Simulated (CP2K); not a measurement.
# PBE/DZVP-MOLOPT-SR-GTH (core potential) run of GaSiH7O (SMILES [SiH3][OH+][GaH3-])

What is the energy change on altering one bond length of GaSiH7O at PBE/DZVP-MOLOPT-SR-GTH (core potential)? 

The results are computed with CP2K 2026.2.

3 further runs of the same task are left out: 2 that didn't finish, 1 set aside as unsound or not needed.

### Step 1. Starting point

GaSiH7O: 10 atoms, total charge 0, spin state singlet. As SMILES, `[SiH3][OH+][GaH3-]`. The coordinates come from a PBE0-D4/def2-TZVP relaxation.

Bond lengths: Si1–O2 1.685 Å, O2–Ga3 2.176 Å, Si1–H4 1.485 Å, Si1–H5 1.480 Å, Si1–H6 1.475 Å, O2–H7 0.960 Å, Ga3–H8 1.571 Å, Ga3–H9 1.583 Å, Ga3–H10 1.578 Å. Some angles: Si1–O2–Ga3 118.1°, Si1–O2–H7 117.7°, Ga3–O2–H7 112.1°, O2–Si1–H4 106.7°, O2–Si1–H5 110.5°, O2–Si1–H6 105.9°, O2–Ga3–H8 100.1°, O2–Ga3–H9 92.2°, O2–Ga3–H10 95.6°, H4–Si1–H5 110.0°.

### Step 2. The energy at PBE/DZVP-MOLOPT-SR-GTH (core potential)

Contents of run.inp:

```
&GLOBAL
  PROJECT run
  RUN_TYPE ENERGY
  PRINT_LEVEL MEDIUM
&END GLOBAL

&FORCE_EVAL
  METHOD Quickstep
  &DFT
    BASIS_SET_FILE_NAME BASIS_MOLOPT
    POTENTIAL_FILE_NAME GTH_POTENTIALS
    &QS
      METHOD GPW
      EPS_DEFAULT 1.0E-10
    &END QS
    &MGRID
      CUTOFF 400
      REL_CUTOFF 50
      NGRIDS 4
    &END MGRID
    &POISSON
      PERIODIC NONE
      POISSON_SOLVER MULTIPOLE
    &END POISSON
    &SCF
      SCF_GUESS ATOMIC
      EPS_SCF 1.0E-06
      MAX_SCF 80
      ADDED_MOS 5
      &DIAGONALIZATION
        ALGORITHM STANDARD
      &END DIAGONALIZATION
      &MIXING
        METHOD BROYDEN_MIXING
        ALPHA 0.3
        NBUFFER 8
      &END MIXING
    &END SCF
    &XC
      &XC_FUNCTIONAL PBE
      &END XC_FUNCTIONAL
    &END XC
    &PRINT
      &MOMENTS
        PERIODIC F
        REFERENCE COM
        MAX_MOMENT 1
      &END MOMENTS
      &MO ON
        ENERGIES T
        OCCUPATION_NUMBERS T
        NDIGITS 6
        &EACH
          QS_SCF 0
        &END EACH
        ADD_LAST NUMERIC
      &END MO
      &HIRSHFELD OFF
      &END HIRSHFELD
    &END PRINT
  &END DFT
  &SUBSYS
    &CELL
      ABC 10.7 11.1 11.9
      PERIODIC NONE
    &END CELL
    &COORD
      Si     4.806050     6.286300     4.343000
      O      4.518550     5.372500     5.729800
      Ga     6.172850     5.055200     7.107500
      H      3.523650     6.346200     3.597300
      H      5.846750     5.646900     3.507400
      H      5.221150     7.619400     4.817800
      H      3.966850     4.591400     5.642400
      H      5.597350     5.752800     8.392600
      H      7.176350     5.859700     6.184900
      H      6.161050     3.480600     7.003200
    &END COORD
    &KIND Si
      BASIS_SET DZVP-MOLOPT-SR-GTH-q4
      POTENTIAL GTH-PBE-q4
    &END KIND
    &KIND O
      BASIS_SET DZVP-MOLOPT-SR-GTH-q6
      POTENTIAL GTH-PBE-q6
    &END KIND
    &KIND Ga
      BASIS_SET DZVP-MOLOPT-SR-GTH-q13
      POTENTIAL GTH-PBE-q13
    &END KIND
    &KIND H
      BASIS_SET DZVP-MOLOPT-SR-GTH-q1
      POTENTIAL GTH-PBE-q1
    &END KIND
  &END SUBSYS
&END FORCE_EVAL
```

The run is started by

```
$ OMP_NUM_THREADS=1 cp2k.psmp run.inp > run.out
```

What it wrote:

```text
CP2K| version string:                                       CP2K version 2026.2
[...]
 GLOBAL| Method name                                                        CP2K
[...]
 GLOBAL| Run type                                                         ENERGY
[...]
 DFT| Spin restricted Kohn-Sham (RKS) calculation                            RKS
 DFT| Multiplicity                                                             1
[...]
 DFT| Charge                                                                   0
[...]
 FUNCTIONAL| PBE:
 QS| Method:                                                                 GPW
[...]
 QS| Density cutoff [a.u.]:                                                200.0
[...]
 QS| Relative density cutoff [a.u.]:                                        25.0
[...]
                             - Atoms:                                         10
[...]
                             - Spherical basis functions:                     86
[...]
 Number of electrons:                                                         30
[...]
     1 NoMix/Diag. 0.30E+00    1.9     1.19442324       -97.7319461149 -9.77E+01
[...]
    18 Broy./Diag. 0.30E+00    2.4     0.00000087       -98.6356827360  5.59E-06
  *** SCF run converged in    18 steps ***
[...]
  Overlap energy of the core charge distribution:               0.00000029714646
  Self energy of the core charge distribution:               -158.95143519837953
  Core Hamiltonian energy:                                     46.84620520402253
  Hartree energy:                                              30.82529820987503
  Exchange-correlation energy:                                -17.35575124863779
  Total energy:                                               -98.63568273597328
[...]
                     Mulliken Population Analysis
 #  Atom  Element  Kind  Atomic population                           Net charge
       1     Si       1          3.865723                              0.134277
       2     O        2          6.378174                             -0.378174
       3     Ga       3         13.389818                             -0.389818
       4     H        4          0.944630                              0.055370
       5     H        4          0.940416                              0.059584
       6     H        4          0.938740                              0.061260
       7     H        4          0.818046                              0.181954
       8     H        4          0.905353                              0.094647
       9     H        4          0.910624                              0.089376
      10     H        4          0.908475                              0.091525
 # Total charge                             30.000000                  0.000000
[...]
  Dipole moment [Debye]
    X= -0.2217300E+01 Y= -0.1278564E-01 Z= -0.2628455E+01  Total=      3.4388019
 ENERGY| Total FORCE_EVAL ( QS ) energy [hartree]            -98.635682735973276
[...]
```

Run time: 43 s. Hardware: 1 thread of Arm Neoverse V1, shared host; peak memory 1.9 GiB.

### Step 3. The distorted shape, same level

Contents of qs.inp:

```
&global
 project qs
 run_type ENERGY
 print_level MEDIUM
&end global
&force_eval
 method QUICKSTEP
 &dft
  basis_set_file_name BASIS_MOLOPT
  potential_file_name GTH_POTENTIALS
  # Quickstep
  &qs
   method GPW
   eps_default 1.0E-10
  &end qs
  # plane-wave cutoff in Ry
  &mgrid
   cutoff 400
   rel_cutoff 50
   ngrids 4
  &end mgrid
  # isolated system
  &poisson
   periodic NONE
   poisson_solver MULTIPOLE
  &end poisson
  # SCF settings
  &scf
   scf_guess ATOMIC
   eps_scf 1.0E-06
   max_scf 80
   added_mos 3
   &diagonalization
    algorithm STANDARD
   &end diagonalization
   &mixing
    method BROYDEN_MIXING
    alpha 0.3
    nbuffer 8
   &end mixing
  &end scf
  # functional
  &xc
   &xc_functional PBE
   &end xc_functional
  &end xc
  &print
   &moments
    periodic F
    reference COM
    max_moment 1
   &end moments
   &mo ON
    energies T
    occupation_numbers T
    ndigits 6
    &each
     qs_scf 0
    &end each
    add_last NUMERIC
   &end mo
   &hirshfeld OFF
   &end hirshfeld
  &end print
 &end dft
 &subsys
  &cell
   abc 10.7 12.2 11.9
   periodic NONE
  &end cell
  &coord
   Si    -0.816792    -0.386419    -1.669154
   O     -1.104292    -1.300219    -0.282354
   Ga     0.550008    -1.617519     1.095346
   H     -2.099192    -0.326519    -2.414854
   H      0.223908    -1.025819    -2.504754
   H     -0.069600     2.013200    -0.814500
   H     -1.655992    -2.081319    -0.369754
   H     -0.025492    -0.919919     2.380446
   H      1.553508    -0.813019     0.172746
   H      0.538208    -3.192119     0.991046
  &end coord
  &topology
   &center_coordinates
   &end center_coordinates
  &end topology
  &kind Si
   basis_set DZVP-MOLOPT-SR-GTH-q4
   potential GTH-PBE-q4
  &end kind
  &kind O
   basis_set DZVP-MOLOPT-SR-GTH-q6
   potential GTH-PBE-q6
  &end kind
  &kind Ga
   basis_set DZVP-MOLOPT-SR-GTH-q13
   potential GTH-PBE-q13
  &end kind
  &kind H
   basis_set DZVP-MOLOPT-SR-GTH-q1
   potential GTH-PBE-q1
  &end kind
 &end subsys
&end force_eval
```

The run is started by

```
$ OMP_NUM_THREADS=1 cp2k.psmp qs.inp > qs.out
```

What it wrote, cut to the lines that bear on the results:

```text
CP2K| version string:                                       CP2K version 2026.2
[...]
 GLOBAL| Method name                                                        CP2K
[...]
 GLOBAL| Run type                                                         ENERGY
[...]
 DFT| Spin restricted Kohn-Sham (RKS) calculation                            RKS
 DFT| Multiplicity                                                             1
[...]
 DFT| Charge                                                                   0
[...]
 FUNCTIONAL| PBE:
 QS| Method:                                                                 GPW
[...]
 QS| Density cutoff [a.u.]:                                                200.0
[...]
 QS| Relative density cutoff [a.u.]:                                        25.0
[...]
                             - Atoms:                                         10
[...]
                             - Spherical basis functions:                     86
[...]
 Number of electrons:                                                         30
[...]
     1 NoMix/Diag. 0.30E+00    2.1     0.99874475       -97.6600611964 -9.77E+01
[...]
    20 Broy./Diag. 0.30E+00    2.6     0.00000096       -98.4985239129 -4.33E-06
  *** SCF run converged in    20 steps ***
[...]
  Overlap energy of the core charge distribution:               0.00000028550215
  Self energy of the core charge distribution:               -158.95143519837953
  Core Hamiltonian energy:                                     46.69732496149482
  Hartree energy:                                              30.99296780996749
  Exchange-correlation energy:                                -17.23738177149357
  Total energy:                                               -98.49852391290864
[...]
                     Mulliken Population Analysis
 #  Atom  Element  Kind  Atomic population                           Net charge
       1     Si       1          4.008996                             -0.008996
       2     O        2          6.365257                             -0.365257
       3     Ga       3         13.407310                             -0.407310
       4     H        4          0.931239                              0.068761
[...]
  Dipole moment [Debye]
    X= -0.2111170E+01 Y=  0.3032586E+00 Z= -0.2435295E+01  Total=      3.2372310
 ENERGY| Total FORCE_EVAL ( QS ) energy [hartree]            -98.498523912908638
[...]
```

It took 52 s on 1 thread of Arm Neoverse V1, shared host; peak memory 2 GiB.

### Step 4. Results

At PBE/DZVP-MOLOPT-SR-GTH (core potential):

```
                                                          quantity         value
                                         first shape: total energy  -98.63568 Eh
                                        first shape: dipole moment        3.44 D
                                          first shape: HOMO energy      -6.43 eV
                                          first shape: LUMO energy      -1.59 eV
                                        first shape: HOMO–LUMO gap       4.84 eV
                                     distorted shape: total energy  -98.49852 Eh
                                    distorted shape: dipole moment        3.24 D
                                      distorted shape: HOMO energy      -6.17 eV
                                      distorted shape: LUMO energy      -3.05 eV
                                    distorted shape: HOMO–LUMO gap       3.12 eV
energy change with the Si1–H6 bond stretched from 1.475 to 2.655 Å      3.732 eV
```

**Reading.** With the Si1–H6 bond stretched from 1.475 to 2.655 Å the energy rises by 3.73 eV (86 kcal/mol). The first shape isn't relaxed at this level, so the change isn't measured from a minimum. A restricted reference can't describe the breaking bond well at this length.
